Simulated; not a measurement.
# Ru4C5: one candidate of a structure search, part 3 of 3

Where does this trial cell of Ru4C5 go when cell and atoms are let free?

DFT PBE, scalar-relativistic, plane waves, PAW.

### 5 Final relaxation

The end of the coarse run is made exact in the group found at a tolerance of 0.06 Å and reduced to its primitive cell.

File input.yaml:

```yaml
crystal:
  lattice:
    - [5.7937009182, 0.0, 0.0]
    - [0.0, 5.7937009182, 0.0]
    - [0.0, 0.0, 2.6487675732]
  atoms:
    - { symbol: Ru, position: [0.8699955521, 0.3142619905, 0.0] }
    - { symbol: Ru, position: [0.3142619905, 0.1300044479, 0.0] }
    - { symbol: Ru, position: [0.6857380095, 0.8699955521, 0.0] }
    - { symbol: Ru, position: [0.1300044479, 0.6857380095, 0.0] }
    - { symbol: C, position: [0.1787262592, 0.3963704591, 0.5] }
    - { symbol: C, position: [0.6036295409, 0.1787262592, 0.5] }
    - { symbol: C, position: [0.0, 0.0, 0.5] }
    - { symbol: C, position: [0.3963704591, 0.8212737408, 0.5] }
    - { symbol: C, position: [0.8212737408, 0.6036295409, 0.5] }
basis:
  ecutwfc: 420
kpoints:
  mp_grid: { grid: [8, 8, 14] }
hamiltonian:
  xc: pbe
scf:
  occupations: { method: gaussian, width: 0.1 }
output:
  forces: true
  stress: true
  eigenvalues: true
relax:
  adjacent_minimum: "off"
  f_tol: 0.01
  max_steps: 80
  cell: { stress_tol: 0.05 }
```

The run is started by

```sh
> dft run input.yaml --threads 1 --pin off --max-ram 2560MiB --backend cpu --events-out ev --progress --plain --runs-dir out
```

Standard output:

```text
Warning: RAYON_NUM_THREADS=1 ignored (pool sized by the plan → 1); use --threads N
Engine: dft, x86_64-unknown-linux-gnu
Pseudopotentials: kind: paw
Pseudopotential: Ru, paw, valence charge 16, recommended cutoff 420 eV (normal), Ru.paw
Pseudopotential: C, paw, valence charge 4, recommended cutoff 420 eV (normal), C.paw
Functional definition: PBE
  parameter kappa = 0.804
  parameter beta = 0.06672455060314922
  exchange = pbe_x(kappa = kappa, mu = beta*pi^2/3)
  correlation = pbe_c(beta = beta)
Crystal: 9 atoms, lattice volume = 88.911 Å³
Basis set: ecut = 420 eV, 1765 PW (Γ), exchange–correlation on 80×80×36 points (8 copies of the dense FFT grid, shifted against one another)
Bands: 51, of which v1, the nominal top of the filled ones, is band 42 counted from 1 (41 counted from 0)
Symmetry: 8 space group operations
Space group: P4/m (ITA 83), of the structure as read, at distance tolerance 4.5e-5 Å
k-points: 144 of 896
Non-local potential: Ru, projectors of the file, l = 0: 3, l = 1: 2, l = 2: 2, l = 3: 1
Non-local potential: C, projectors of the file, l = 0: 2, l = 1: 2, l = 2: 1
PAW form: soft (Blöchl's): semilocal exchange-correlation on the pseudo side does not see the compensation charge
PAW one-centre angular grid: Ru, 590 points (default); XC on 64 Gauss nodes
PAW one-centre angular grid: C, 110 points (default); XC on 64 Gauss nodes
Initial density: superposition of atomic densities (neutral atoms: chi_scale 0, normalization atom), corrected by the library's trained network
Initial wavefunctions: pseudopotential atomic-orbital guess
Functional: x = pbe(κ = 0.804, μ = 0.2195149727645171), c = pbe(β = 0.06672455060314922)
SCF iter   1: F=—  HF=-24757.547588 eV  |F-HF|=—  |Δ(HF+E_count)|=         —  Δρ=1.49e-2  dr2=2.25e-1  ethr=1.77e-3  ⟨swp⟩=6.1  Hψ=25590  notcnv=0
preconditioner: auto → LDOS  [metal: Δε(μ)=0.001 eV  Ē_g=7.223 eV  σ=0.100 eV  W_gap=0.00  n_scr=30 (ndim 8)  ℏωp=28.4 eV  f_vac=0.026  D(μ)=4.97/eV (n_scr^D=42)  β→1.0]
SCF iter   2: F=—  HF=-24757.537664 eV  |F-HF|=—  |Δ(HF+E_count)|=   9.92e-3  Δρ=7.19e-3  dr2=4.70e-2  ethr=2.68e-4  ⟨swp⟩=2.4  Hψ=13562  notcnv=0  defer=332
SCF iter   3: F=—  HF=-24757.529940 eV  |F-HF|=—  |Δ(HF+E_count)|=   7.72e-3  Δρ=2.08e-3  dr2=4.67e-3  ethr=5.60e-5  ⟨swp⟩=2.0  Hψ=10737  notcnv=0  defer=332
SCF iter   4: F=—  HF=-24757.529169 eV  |F-HF|=—  |Δ(HF+E_count)|=   7.71e-4  Δρ=4.63e-4  dr2=2.40e-4  ethr=5.56e-6  ⟨swp⟩=2.0  Hψ=10599  notcnv=0  defer=332
SCF iter   5: F=—  HF=-24757.529124 eV  |F-HF|=—  |Δ(HF+E_count)|=   4.51e-5  Δρ=9.25e-5  dr2=6.00e-6  ethr=2.86e-7  ⟨swp⟩=2.0  Hψ=12000  notcnv=0  defer=332
SCF iter   6: F=—  HF=-24757.529195 eV  |F-HF|=—  |Δ(HF+E_count)|=   7.08e-5  Δρ=2.31e-5  dr2=4.17e-7  ethr=7.14e-9  ⟨swp⟩=2.0  Hψ=12124  notcnv=0  defer=315
SCF iter   7: F=-24757.529195 eV  HF=-24757.529195 eV  |F-HF|=7.38e-9  |Δ(HF+E_count)|=   1.61e-7  Δρ=4.76e-6  dr2=1.35e-8  ethr=1.19e-10  ⟨swp⟩=10.1  Hψ=32736  notcnv=0
SCF 1 converged in 7 iterations: F = -24757.529195 eV  dr2 = 1.35e-8
relax step   1: F+E_penalty+E_count = -24757.52919469 eV  Δ(F+E_penalty+E_count) = +0.000e0 eV  max|allowed force component| = 3.931e-2 eV/Å  Δτ_max = 0.0000 Å  P = +0.052 GPa  Ω = 88.911 Å³  (7 SCF iters, dr2 threshold 1.00e-7 eV, accepted)
Crystal: 9 atoms, lattice volume = 88.917 Å³
Initial density: handed on by an earlier stage of this run
Initial wavefunctions: those handed on with the density
iter 1 solved again at ethr=7.85e-8 eV; its pass at ethr=3.10e-3 eV (dr2=6.60e-5 eV) is discarded
SCF iter   1: F=—  HF=-24757.529450 eV  |F-HF|=—  |Δ(HF+E_count)|=         —  Δρ=4.19e-4  dr2=7.06e-5  ethr=7.85e-8  ⟨swp⟩=3.1  Hψ=34875  notcnv=0
preconditioner: auto → LDOS  [metal: Δε(μ)=0.004 eV  Ē_g=7.211 eV  σ=0.100 eV  W_gap=0.02  n_scr=30 (ndim 8)  ℏωp=28.4 eV  f_vac=0.023  D(μ)=4.98/eV (n_scr^D=42)  β→1.0]
SCF iter   2: F=—  HF=-24757.529509 eV  |F-HF|=—  |Δ(HF+E_count)|=   5.84e-5  Δρ=1.61e-4  dr2=2.08e-5  ethr=7.85e-8  ⟨swp⟩=2.0  Hψ=12841  notcnv=0
SCF iter   3: F=—  HF=-24757.529502 eV  |F-HF|=—  |Δ(HF+E_count)|=   6.51e-6  Δρ=3.90e-5  dr2=1.38e-6  ethr=2.48e-8  ⟨swp⟩=2.1  Hψ=12093  notcnv=0
SCF iter   4: F=-24757.529502 eV  HF=-24757.529502 eV  |F-HF|=1.13e-7  |Δ(HF+E_count)|=   3.82e-7  Δρ=1.04e-5  dr2=1.33e-7  ethr=5.50e-10  ⟨swp⟩=7.0  Hψ=30995  notcnv=0
SCF 2 converged in 4 iterations: F = -24757.529502 eV  dr2 = 1.33e-7
relax step   2: F+E_penalty+E_count = -24757.52950161 eV  Δ(F+E_penalty+E_count) = -3.069e-4 eV  max|allowed force component| = 2.469e-2 eV/Å  Δτ_max = 0.0019 Å  P = +0.017 GPa  Ω = 88.917 Å³  energy of the carried Pulay correction = -1.218e-5 eV  (4 SCF iters, dr2 threshold 4.62e-7 eV, accepted)
Crystal: 9 atoms, lattice volume = 89.059 Å³
Basis set: ecut = 420 eV, 1781 PW (Γ), exchange–correlation on 80×80×36 points (8 copies of the dense FFT grid, shifted against one another)
iter 1 solved again at ethr=7.63e-7 eV; its pass at ethr=3.10e-3 eV (dr2=6.41e-4 eV) is discarded
SCF iter   1: F=—  HF=-24757.529744 eV  |F-HF|=—  |Δ(HF+E_count)|=         —  Δρ=9.20e-4  dr2=5.72e-4  ethr=7.63e-7  ⟨swp⟩=2.0  Hψ=31965  notcnv=0
preconditioner: auto → LDOS  [metal: Δε(μ)=0.001 eV  Ē_g=7.203 eV  σ=0.100 eV  W_gap=0.00  n_scr=30 (ndim 8)  ℏωp=28.4 eV  f_vac=0.024  D(μ)=4.97/eV (n_scr^D=42)  β→1.0]
SCF iter   2: F=—  HF=-24757.529676 eV  |F-HF|=—  |Δ(HF+E_count)|=   6.87e-5  Δρ=3.99e-4  dr2=1.28e-4  ethr=6.81e-7  ⟨swp⟩=2.0  Hψ=11092  notcnv=0
SCF iter   3: F=—  HF=-24757.529718 eV  |F-HF|=—  |Δ(HF+E_count)|=   4.25e-5  Δρ=5.41e-5  dr2=3.22e-6  ethr=1.52e-7  ⟨swp⟩=2.0  Hψ=10703  notcnv=0
SCF iter   4: F=—  HF=-24757.529718 eV  |F-HF|=—  |Δ(HF+E_count)|=   3.20e-7  Δρ=2.12e-5  dr2=5.65e-7  ethr=3.84e-9  ⟨swp⟩=2.1  Hψ=11229  notcnv=0
SCF iter   5: F=-24757.529718 eV  HF=-24757.529718 eV  |F-HF|=2.62e-9  |Δ(HF+E_count)|=   1.31e-7  Δρ=3.64e-6  dr2=5.92e-9  ethr=2.14e-10  ⟨swp⟩=6.3  Hψ=29998  notcnv=0
SCF 3 converged in 5 iterations: F = -24757.529718 eV  dr2 = 5.92e-9
relax step   3: F+E_penalty+E_count = -24757.52971765 eV  Δ(F+E_penalty+E_count) = -2.160e-4 eV  max|allowed force component| = 1.707e-2 eV/Å  Δτ_max = 0.0040 Å  P = -0.277 GPa  Ω = 89.059 Å³  energy of the carried Pulay correction = -2.833e-4 eV  (5 SCF iters, dr2 threshold 1.80e-7 eV, accepted)
Crystal: 9 atoms, lattice volume = 88.973 Å³
iter 1 solved again at ethr=5.55e-7 eV; its pass at ethr=3.10e-3 eV (dr2=4.66e-4 eV) is discarded
SCF iter   1: F=—  HF=-24757.530017 eV  |F-HF|=—  |Δ(HF+E_count)|=         —  Δρ=6.93e-4  dr2=4.43e-4  ethr=5.55e-7  ⟨swp⟩=2.6  Hψ=30913  notcnv=0
preconditioner: auto → LDOS  [metal: Δε(μ)=0.002 eV  Ē_g=7.215 eV  σ=0.100 eV  W_gap=0.01  n_scr=30 (ndim 8)  ℏωp=28.4 eV  f_vac=0.024  D(μ)=4.94/eV (n_scr^D=42)  β→1.0]
SCF iter   2: F=—  HF=-24757.529987 eV  |F-HF|=—  |Δ(HF+E_count)|=   2.94e-5  Δρ=4.12e-4  dr2=1.72e-4  ethr=5.28e-7  ⟨swp⟩=2.0  Hψ=11105  notcnv=0
SCF iter   3: F=—  HF=-24757.530034 eV  |F-HF|=—  |Δ(HF+E_count)|=   4.65e-5  Δρ=7.71e-5  dr2=6.42e-6  ethr=2.04e-7  ⟨swp⟩=2.0  Hψ=10939  notcnv=0
SCF iter   4: F=—  HF=-24757.530032 eV  |F-HF|=—  |Δ(HF+E_count)|=   1.50e-6  Δρ=1.69e-5  dr2=2.60e-7  ethr=7.64e-9  ⟨swp⟩=2.0  Hψ=11050  notcnv=0
SCF iter   5: F=-24757.530032 eV  HF=-24757.530032 eV  |F-HF|=4.34e-9  |Δ(HF+E_count)|=   3.27e-8  Δρ=3.51e-6  dr2=1.03e-8  ethr=2.99e-10  ⟨swp⟩=5.9  Hψ=27525  notcnv=0
SCF 4 converged in 5 iterations: F = -24757.530032 eV  dr2 = 1.03e-8
relax step   4: F+E_penalty+E_count = -24757.53003235 eV  Δ(F+E_penalty+E_count) = -3.147e-4 eV  max|allowed force component| = 1.121e-2 eV/Å  Δτ_max = 0.0025 Å  P = +0.155 GPa  Ω = 88.973 Å³  energy of the carried Pulay correction = -1.175e-4 eV  (5 SCF iters, dr2 threshold 2.51e-7 eV, accepted)
Crystal: 9 atoms, lattice volume = 89.017 Å³
iter 1 solved again at ethr=6.61e-8 eV; its pass at ethr=3.10e-3 eV (dr2=5.55e-5 eV) is discarded
SCF iter   1: F=—  HF=-24757.529913 eV  |F-HF|=—  |Δ(HF+E_count)|=         —  Δρ=2.13e-4  dr2=5.12e-5  ethr=6.61e-8  ⟨swp⟩=2.0  Hψ=31528  notcnv=0
preconditioner: auto → LDOS  [metal: Δε(μ)=0.003 eV  Ē_g=7.211 eV  σ=0.100 eV  W_gap=0.02  n_scr=30 (ndim 8)  ℏωp=28.4 eV  f_vac=0.024  D(μ)=4.94/eV (n_scr^D=42)  β→1.0]
SCF iter   2: F=—  HF=-24757.529999 eV  |F-HF|=—  |Δ(HF+E_count)|=   8.54e-5  Δρ=1.14e-4  dr2=1.43e-5  ethr=6.10e-8  ⟨swp⟩=2.0  Hψ=11095  notcnv=0
SCF iter   3: F=—  HF=-24757.529996 eV  |F-HF|=—  |Δ(HF+E_count)|=   2.80e-6  Δρ=2.27e-5  dr2=8.02e-7  ethr=1.71e-8  ⟨swp⟩=2.0  Hψ=11047  notcnv=0
SCF iter   4: F=-24757.529996 eV  HF=-24757.529996 eV  |F-HF|=1.27e-8  |Δ(HF+E_count)|=   1.81e-7  Δρ=5.00e-6  dr2=1.85e-8  ethr=1.71e-10  ⟨swp⟩=5.6  Hψ=27844  notcnv=0
SCF 5 converged in 4 iterations: F = -24757.529996 eV  dr2 = 1.85e-8
relax step   5: F+E_penalty+E_count = -24757.52999561 eV  Δ(F+E_penalty+E_count) = +3.674e-5 eV  max|allowed force component| = 2.086e-3 eV/Å  Δτ_max = 0.0007 Å  P = +0.004 GPa  Ω = 89.017 Å³  energy of the carried Pulay correction = -2.028e-4 eV  (4 SCF iters, dr2 threshold 1.44e-7 eV, accepted)
Initial wavefunctions: pseudopotential atomic-orbital guess (no wavefunctions were taken with the density)
iter 1 solved again at ethr=1.80e-7 eV; its pass at ethr=3.10e-3 eV (dr2=1.51e-4 eV) is discarded
SCF iter   1: F=—  HF=-24757.530123 eV  |F-HF|=—  |Δ(HF+E_count)|=         —  Δρ=7.18e-6  dr2=1.32e-8  ethr=1.80e-7  ⟨swp⟩=4.0  Hψ=49052  notcnv=0
eigensolver tolerance schedule: the retry pair's looser diagonalisation over-reported the residual by 11463.56 of it (diagonalisation noise at 2.00 of the residual, at the tolerance the schedule requests for it); recorded, not acted on — ethr = c·dr2/N_el stays at c = 1.0e-1
SCF iter   2: F=—  HF=-24757.530215 eV  |F-HF|=—  |Δ(HF+E_count)|=   9.27e-5  Δρ=2.36e-6  dr2=3.08e-9  ethr=1.57e-11  ⟨swp⟩=3.7  Hψ=19553  notcnv=0
SCF iter   3: F=—  HF=-24757.530215 eV  |F-HF|=—  |Δ(HF+E_count)|=  2.91e-10  Δρ=8.60e-7  dr2=6.79e-10  ethr=3.67e-12  ⟨swp⟩=2.6  Hψ=13790  notcnv=0
SCF iter   4: F=-24757.530215 eV  HF=-24757.530215 eV  |F-HF|=2.55e-11  |Δ(HF+E_count)|=  1.64e-10  Δρ=2.26e-7  dr2=3.98e-11  ethr=1.00e-12  ⟨swp⟩=4.1  Hψ=33618  notcnv=0
SCF 6 converged in 4 iterations: F = -24757.530215 eV  dr2 = 3.98e-11
relax step   6: F+E_penalty+E_count = -24757.53021525 eV  Δ(F+E_penalty+E_count) = -2.196e-4 eV  max|allowed force component| = 2.100e-3 eV/Å  Δτ_max = 0.0000 Å  P = +0.006 GPa  Ω = 89.017 Å³  stress off target by 3.97e-2 GPa  SCF on the basis re-selected at this cell (its energy is not comparable with the rows above)  (4 SCF iters)
basis re-selected at this cell: Δ(F+E_penalty+E_count) = -2.196e-4 eV, ΔP = +0.001 GPa vs the last step (what re-selecting the basis moved, of the pressure what is left beyond the Pulay correction that the steps carried, after the strain that the cell walked since its last selection, with what the two solves' SCF thresholds leave and, on support functions, any second-order correction that the steps lacked; it is no measure of the basis error at this ecutwfc). This SCF's stress stands 3.97e-2 GPa from its target on what of the cell is left free (relax.cell.stress_tol is 5.00e-2 GPa) and its largest allowed force component is 2.10e-3 eV/Å (relax.f_tol is 1.00e-2 eV/Å): within both
SCF converged after 4 iterations
Free energy (F): -24757.530215 eV
Harris-Foulkes:  -24757.530215 eV  (|F-HF|=2.55e-11)
Internal energy: -24757.505537 eV  (E = F + TS)
E sigma→0 (E₀):  -24757.517876 eV
Entropy (-TS):   -0.024678 eV (-2.742 meV/atom)
Fermi energy:    18.858611 eV
--- Per-component energies (eV) ---
  E_band       = -346.732281
  E_kinetic    = 2480.943318
  E_local      = -6944.675703  (includes V_loc(G=0)·N_el)
  E_nonlocal   = 1508.665820
  E_hartree    = 2385.605789
  E_xc         = -998.795387
  E_vxc        = -1250.275766  (∫ρ·V_xc dr)
  E_paw        = -14333.949534  (= ΣΔE_a)
  E_vpaw       = -912.600919  (= ΣTr[D̂ρ^β])
  E_aug_tail   = -0.000653  (compensation charges beyond the density's cutoff)
  E_ewald      = -8855.299188
  E_smearing   = -0.024678  (= −TS)
  E_closure    = 0.000000  (closes the sum)
  Σ components = -24757.530215   (vs F -24757.530215, Δ=0.00e0)
--- Forces (eV/Å), atoms counted from 1 ---
  atom   1  Ru     0.00012027    -0.00126530     0.00000000
  atom   2  Ru    -0.00126530    -0.00012027     0.00000000
  atom   3  Ru     0.00126530     0.00012027     0.00000000
  atom   4  Ru    -0.00012027     0.00126530     0.00000000
  atom   5  C     -0.00106647     0.00209970     0.00000000
  atom   6  C     -0.00209970    -0.00106647     0.00000000
  atom   7  C     -0.00000000     0.00000000     0.00000000
  atom   8  C      0.00209970     0.00106647     0.00000000
  atom   9  C      0.00106647    -0.00209970     0.00000000
  max |Σ_I F_I| component: 0.00e0 eV/Å
--- Stress (GPa, compression-positive) ---
       -0.011242      -0.000000       0.000000
        0.000000      -0.011242       0.000000
        0.000000       0.000000       0.039738
  P = ⅓ Tr σ = 0.0058 GPa (0.058 kbar)
--- Band table (eV; the first three rows and the last of 144) ---
  k-point 0: bands = ["-54.9795", "-54.9375", "-54.9162", "-54.9162", "-25.3451", "-25.2430", "-24.9609", "-24.9609", "-24.7681", "-24.7665", "-24.7240", "-24.7181", "-24.7181", "-24.7078", "-24.7078", "-24.6775", "3.7573", "6.6244", "6.8702", "6.8702", "7.3097", "11.1537", "11.3605", "11.3605", "12.6449", "12.9879", "13.6120", "13.8581", "13.8581", "14.2556", "14.8698", "15.1150", "15.5965", "15.6945", "15.6945", "16.0264", "16.0264", "17.4366", "18.0335", "18.1501", "18.1501", "18.2438", "18.6985", "18.6985", "19.0494", "19.3070", "20.6339", "20.6339", "21.4165", "21.5901", "22.8028"]
  k-point 1: bands = ["-54.9759", "-54.9339", "-54.9127", "-54.9127", "-25.3402", "-25.2384", "-24.9569", "-24.9569", "-24.8014", "-24.7641", "-24.7576", "-24.7409", "-24.7409", "-24.7143", "-24.7143", "-24.6739", "3.8658", "6.6167", "6.9234", "6.9234", "7.3349", "11.2655", "11.4748", "11.4748", "12.6144", "13.0283", "13.6695", "13.8069", "13.8069", "14.1248", "14.3079", "15.2656", "15.4098", "15.4098", "16.1506", "16.4082", "16.4082", "17.2367", "17.4563", "17.5061", "17.5061", "18.7848", "18.8317", "19.2478", "19.2478", "19.6092", "20.7986", "20.7986", "21.0655", "21.5589", "22.0045"]
  k-point 2: bands = ["-54.9658", "-54.9241", "-54.9029", "-54.9029", "-25.3265", "-25.2255", "-24.9457", "-24.9457", "-24.8985", "-24.8508", "-24.8327", "-24.8327", "-24.7532", "-24.7043", "-24.7043", "-24.6639", "4.1828", "6.5842", "7.0718", "7.0718", "7.4022", "11.5725", "11.7763", "11.7763", "12.4986", "13.0517", "13.5968", "13.5968", "13.6021", "13.6817", "14.0753", "15.3026", "15.3026", "15.5389", "16.5616", "16.5616", "16.7444", "16.8505", "17.0441", "17.0441", "17.0457", "18.3986", "19.3249", "19.7338", "19.7338", "19.9238", "20.5889", "20.9539", "20.9539", "21.3833", "21.3833"]
  k-point 143: bands = ["-54.8864", "-54.8864", "-54.8633", "-54.8280", "-25.4121", "-25.4121", "-25.3814", "-25.3267", "-25.1862", "-25.1862", "-24.8970", "-24.8802", "-24.6539", "-24.6539", "-24.6520", "-24.6279", "6.6345", "6.6345", "6.8348", "7.3980", "10.9801", "11.1642", "11.1642", "11.2841", "11.6485", "11.6485", "12.5160", "12.9276", "12.9649", "13.7639", "13.7639", "13.8315", "15.7800", "15.8071", "15.8071", "16.3368", "17.2496", "17.2496", "17.3695", "17.9644", "19.2054", "19.6361", "19.6361", "19.8278", "20.0702", "20.2689", "20.2689", "20.4235", "20.6408", "22.1979", "22.1979"]
--- Relaxed structure (5 steps of the walk, 5 accepted, 1 SCFs on fresh bases) ---
  F+E_penalty+E_count = -24757.53021525 eV   max|allowed force component| = 2.100e-3 eV/Å   (the final SCF, on the basis selected at the relaxed cell)
  cell:  # Å, volume = 89.0173 Å³
    - [5.794909765145218, -6.0000628709544775e-33, 0.0]
    - [-6.0000628709544775e-33, 5.794909765145218, 0.0]
    - [0.0, 0.0, 2.650824689524874]
  atoms:
    - { symbol: Ru, position: [0.8713591238463843, 0.31423278689944417, 0.0] }
    - { symbol: Ru, position: [0.31423278689944417, 0.12864087615361602, 0.0] }
    - { symbol: Ru, position: [0.6857672131005559, 0.8713591238463843, 0.0] }
    - { symbol: Ru, position: [0.12864087615361602, 0.6857672131005559, 0.0] }
    - { symbol: C, position: [0.17782420308036057, 0.39570655003245103, 0.5] }
    - { symbol: C, position: [0.6042934499675492, 0.17782420308036057, 0.5] }
    - { symbol: C, position: [1.0396369242630516e-21, 1.0396369242630212e-20, 0.5] }
    - { symbol: C, position: [0.39570655003245103, 0.8221757969196397, 0.5] }
    - { symbol: C, position: [0.8221757969196397, 0.6042934499675492, 0.5] }
```

It took 2.1 min on 1 thread of Intel Xeon 6975P-C (Granite Rapids), shared host; peak memory 0.77 GiB.

Relaxation path:

```csv
step,E - E(step 1) (eV/cell),largest force component (eV/Å),pressure (GPa),volume (Å³)
1,0.0000,0.0393,0.05,88.91
2,-0.0003,0.0247,0.02,88.92
3,-0.0005,0.0171,-0.28,89.06
4,-0.0008,0.0112,0.16,88.97
5,-0.0008,0.0021,0.00,89.02
6,-0.0010,0.0021,0.01,89.02
```

Step 1 is the start. Step 6 repeats the geometry before it on a plane-wave basis chosen anew for that cell, so its energy need not be comparable with the rows above.

|  | before | after | change |
| --- | --- | --- | --- |
| a (Å) | 5.794 | 5.795 | 0.0 % |
| b (Å) | 5.794 | 5.795 | 0.0 % |
| c (Å) | 2.649 | 2.651 | +0.1 % |
| volume (Å³/atom) | 9.88 | 9.89 | +0.1 % |
| shortest distance (Å) | 2.155 | 2.159 | +0.2 % |
| space group (0.01 Å) | P4/m | P4/m | same |

The run keeps the 8 symmetry operations of the start, so it could not have lowered the symmetry.

### 6 Changed: mp_grid.shift [0.5, 0.5, 0.5]

File input.yaml:

```yaml
crystal:
  lattice:
    - [5.7949097651, 0.0, 0.0]
    - [0.0, 5.7949097651, 0.0]
    - [0.0, 0.0, 2.6508246895]
  atoms:
    - { symbol: Ru, position: [0.8713591238, 0.3142327869, 0.0] }
    - { symbol: Ru, position: [0.3142327869, 0.1286408762, 0.0] }
    - { symbol: Ru, position: [0.6857672131, 0.8713591238, 0.0] }
    - { symbol: Ru, position: [0.1286408762, 0.6857672131, 0.0] }
    - { symbol: C, position: [0.1778242031, 0.39570655, 0.5] }
    - { symbol: C, position: [0.60429345, 0.1778242031, 0.5] }
    - { symbol: C, position: [0.0, 0.0, 0.5] }
    - { symbol: C, position: [0.39570655, 0.8221757969, 0.5] }
    - { symbol: C, position: [0.8221757969, 0.60429345, 0.5] }
basis:
  ecutwfc: 420
kpoints:
  mp_grid: { grid: [8, 8, 14], shift: [0.5, 0.5, 0.5] }
hamiltonian:
  xc: pbe
scf:
  occupations: { method: gaussian, width: 0.1 }
output:
  forces: true
  eigenvalues: true
  stress: true
```

The run is started by

```sh
> dft run input.yaml --threads 1 --pin off --max-ram 2560MiB --backend cpu --events-out ev --progress --plain --runs-dir out
```

Standard output (excerpt; [...] marks lines left out):

```text
Warning: RAYON_NUM_THREADS=1 ignored (pool sized by the plan → 1); use --threads N
[...]
[... 4 set-up lines as earlier in the session ...]
[...]
Crystal: 9 atoms, lattice volume = 89.017 Å³
[...]
  atom   5  C     -0.00194867    -0.00178083     0.00000000
  atom   6  C      0.00178083    -0.00194867     0.00000000
  atom   7  C      0.00000000     0.00000000     0.00000000
  atom   8  C     -0.00178083     0.00194867     0.00000000
[...]
--- Stress (GPa, compression-positive) ---
        0.157447       0.000001       0.000000
       -0.000001       0.157447       0.000000
        0.000000       0.000000      -0.112657
  P = ⅓ Tr σ = 0.0674 GPa (0.674 kbar)
--- Band table (eV; the first three rows and the last of 112) ---
[...]
```

Run time: 15 s. Hardware: 1 thread of Intel Xeon 6975P-C (Granite Rapids), shared host; peak memory 0.66 GiB.

| run | ending | energy change | pressure (GPa) | gap (eV) | force (eV/Å) | cycles | time |
| --- | --- | --- | --- | --- | --- | --- | --- |
| step 5 | converged | 0 | 0.0 | 0.00 | 0.00 | - | 2.1 min |
| variant | converged | +1.0 meV/atom | 0.1 | 0.00 | 0.02 | 7 | 15 s |

Changing the k-point mesh moves the energy by +1.0 meV/atom. The energy is not variational in the mesh, so the sign tells nothing.

### 7 Results

What follows sums up all 3 parts. Changes of volume or cell count from the first structure of part 1.

| quantity | value |
| --- | --- |
| symmetry at the end (tolerance 0.05 Å) | space group P4/m (No. 83) |
| conventional cell | a = 5.795 Å, b = 5.795 Å, c = 2.651 Å, α = 90.00°, β = 90.00°, γ = 90.00° |
| volume | 9.89 Å³/atom |
| energy over the elements | +1.33 eV/atom |
| gap on the mesh | none (metal) |

**Reading.** The space group P4/m (No. 83) is kept, and the volume per atom shrinks by 7.5 % from the first guess. The formation energy is positive, so the separate elements lie lower. No finished test with a distortion of lower symmetry is shown, so the end may be a saddle point. Other magnetic orders were not searched.
